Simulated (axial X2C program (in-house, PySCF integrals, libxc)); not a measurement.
# GaNa⁺: properties at the nuclei

Wanted for GaNa⁺: properties at the nuclei, at the two-component level.

Program: an in-house X2C program for linear molecules on PySCF integrals. Level of theory: two-component X2C with atomic mean-field terms, Ga dyall-cv3z, Na dyall-cv3z. These are calculated values, not measurements.

## Step 1: Input

task.json reads:

```json
{"zs": [31, 11], "q": 1, "bas": ["dyall-cv3z", "dyall-cv3z"], "r0": 2.79, "levels": ["PBE0", "HF", "BHandHLYP", "LDA", "PBE50"], "nst": 3}
```

Keys: zs atomic numbers; q charge; bas basis sets; r0 starting distance in Å; levels methods (HF also brings MP2); nst determinants followed.

Command:

```bash
python soeom.py task.json out
```

Nuclei are Gaussian, cores are contracted, and the Gaunt term is on.

## Step 2: Expectation values, lowest determinant

R = 3.382 Å. State: Ω = 1/2 (unpaired: ω = 1/2).

Output of the PBE0 run:

```text
two-component X2C + atomic mean field  PBE0
basis functions 180  fitting functions 949  grid points 5089
iter        total energy     max residual
   1      -2105.252948376     4.83e-05
   2      -2105.252948381     3.78e-05
   3      -2105.252948387     4.40e-06
converged
one-electron -3033.84725811  Coulomb 965.92460846  exact exchange -22.07011708  xc functional -67.95662535  nuclear repulsion 53.35583351  atomic mean-field constant -0.65938982
```

The highest occupied spinor is 66% Ga p, 23% Na s, 6% Na p.

| level | Eeff magnitude (GV/cm) | Ws magnitude Ga (kHz) | A∥/gI Ga (MHz) | qzz Ga (a.u.) | A∥/gI Na (MHz) | qzz Na (a.u.) |
| --- | --- | --- | --- | --- | --- | --- |
| PBE0 | 1.34 | 1.13 | 234 | -2.46 | 261 | -0.08 |
| HF | 1.93 | 1.65 | 61.9 | -2.52 | 187 | -0.10 |
| BHandHLYP | 1.47 | 1.25 | 308 | -2.48 | 270 | -0.08 |
| LDA | 1.11 | 0.934 | 312 | -2.47 | 320 | -0.06 |
| PBE50 | 1.53 | 1.3 | 211 | -2.55 | 222 | -0.09 |

Eeff is the effective electric field on the electron dipole moment in this Ω state and Ws the scalar–pseudoscalar constant (defined with the proton number Z and per Ω); A∥ is the parallel hyperfine constant, which follows by multiplying with the nuclear g factor gI = μI/(I μN); qzz is the electric field gradient, eQq0 = 234.96 MHz × Q/barn × qzz. The operators were transformed with the bare-nucleus X2C matrices.

## Step 3: Expectation values, a higher determinant

R = 3.382 Å. State: Ω = 3/2 (unpaired: ω = 3/2), 1.05 eV above the lowest in the PBE0 search for states (made at or near this distance, with looser thresholds).

Output of the PBE0 run:

```text
two-component X2C + atomic mean field  PBE0
basis functions 180  fitting functions 949  grid points 5089
iter        total energy     max residual
   1      -2105.214240790     7.63e-05
   2      -2105.214240792     6.48e-06
converged
one-electron -3033.88150469  Coulomb 965.99002793  exact exchange -22.06965200  xc functional -67.94955572  nuclear repulsion 53.35583351  atomic mean-field constant -0.65938982
```

The highest occupied spinor is 90% Ga p, 6% Na p, 4% Na d.

| level | Eeff magnitude (GV/cm) | Ws magnitude Ga (kHz) | A∥/gI Ga (MHz) | qzz Ga (a.u.) | A∥/gI Na (MHz) | qzz Na (a.u.) |
| --- | --- | --- | --- | --- | --- | --- |
| PBE0 | 0.00524 | 0.00413 | 124 | 1.68 | 0.299 | 0.00 |
| HF | 0.165 | 0.049 | 106 | 1.56 | -0.398 | -0.01 |
| BHandHLYP | 0.0167 | 0.00728 | 168 | 1.69 | 0.466 | 0.00 |
| LDA | 0.023 | 0.00385 | 149 | 1.75 | 1.04 | 0.01 |
| PBE50 | 0.0382 | 0.0134 | 126 | 1.68 | 0.0864 | 0.00 |

## Step 4: Summary of results

| quantity | value |
| --- | --- |
| lowest state | Ω = 1/2 (unpaired: ω = 1/2) |
| Eeff magnitude (GV/cm), PBE0 | 1.34 |
| Ws magnitude Ga (kHz), PBE0 | 1.13 |
| A∥/gI Ga (MHz), PBE0 | 234 |
| qzz Ga (a.u.), PBE0 | -2.46 |
| higher state | Ω = 3/2 (unpaired: ω = 3/2) |
| Eeff magnitude (GV/cm), PBE0, higher state | 0.00524 |
| Ws magnitude Ga (kHz), PBE0, higher state | 0.00413 |
| A∥/gI Ga (MHz), PBE0, higher state | 124 |
| qzz Ga (a.u.), PBE0, higher state | 1.68 |

**Reading.** In the first state, the effective field runs from 1.11 to 1.93 GV/cm over the mean-field levels. The expectation values come from single determinants. Eeff is the effective electric field on the electron dipole moment in this Ω state and Ws the scalar–pseudoscalar constant (defined with the proton number Z and per Ω); A∥ is the parallel hyperfine constant, which follows by multiplying with the nuclear g factor gI = μI/(I μN); qzz is the electric field gradient, eQq0 = 234.96 MHz × Q/barn × qzz. The operators were transformed with the bare-nucleus X2C matrices.

Of two timed runs behind this (inputs of 2 atoms), the shorter needed 4.7 s of wall time and the longer 5.2 s, on one thread of Intel Xeon Platinum 8259CL (Skylake/Cascade Lake). The hosts were shared with other jobs.
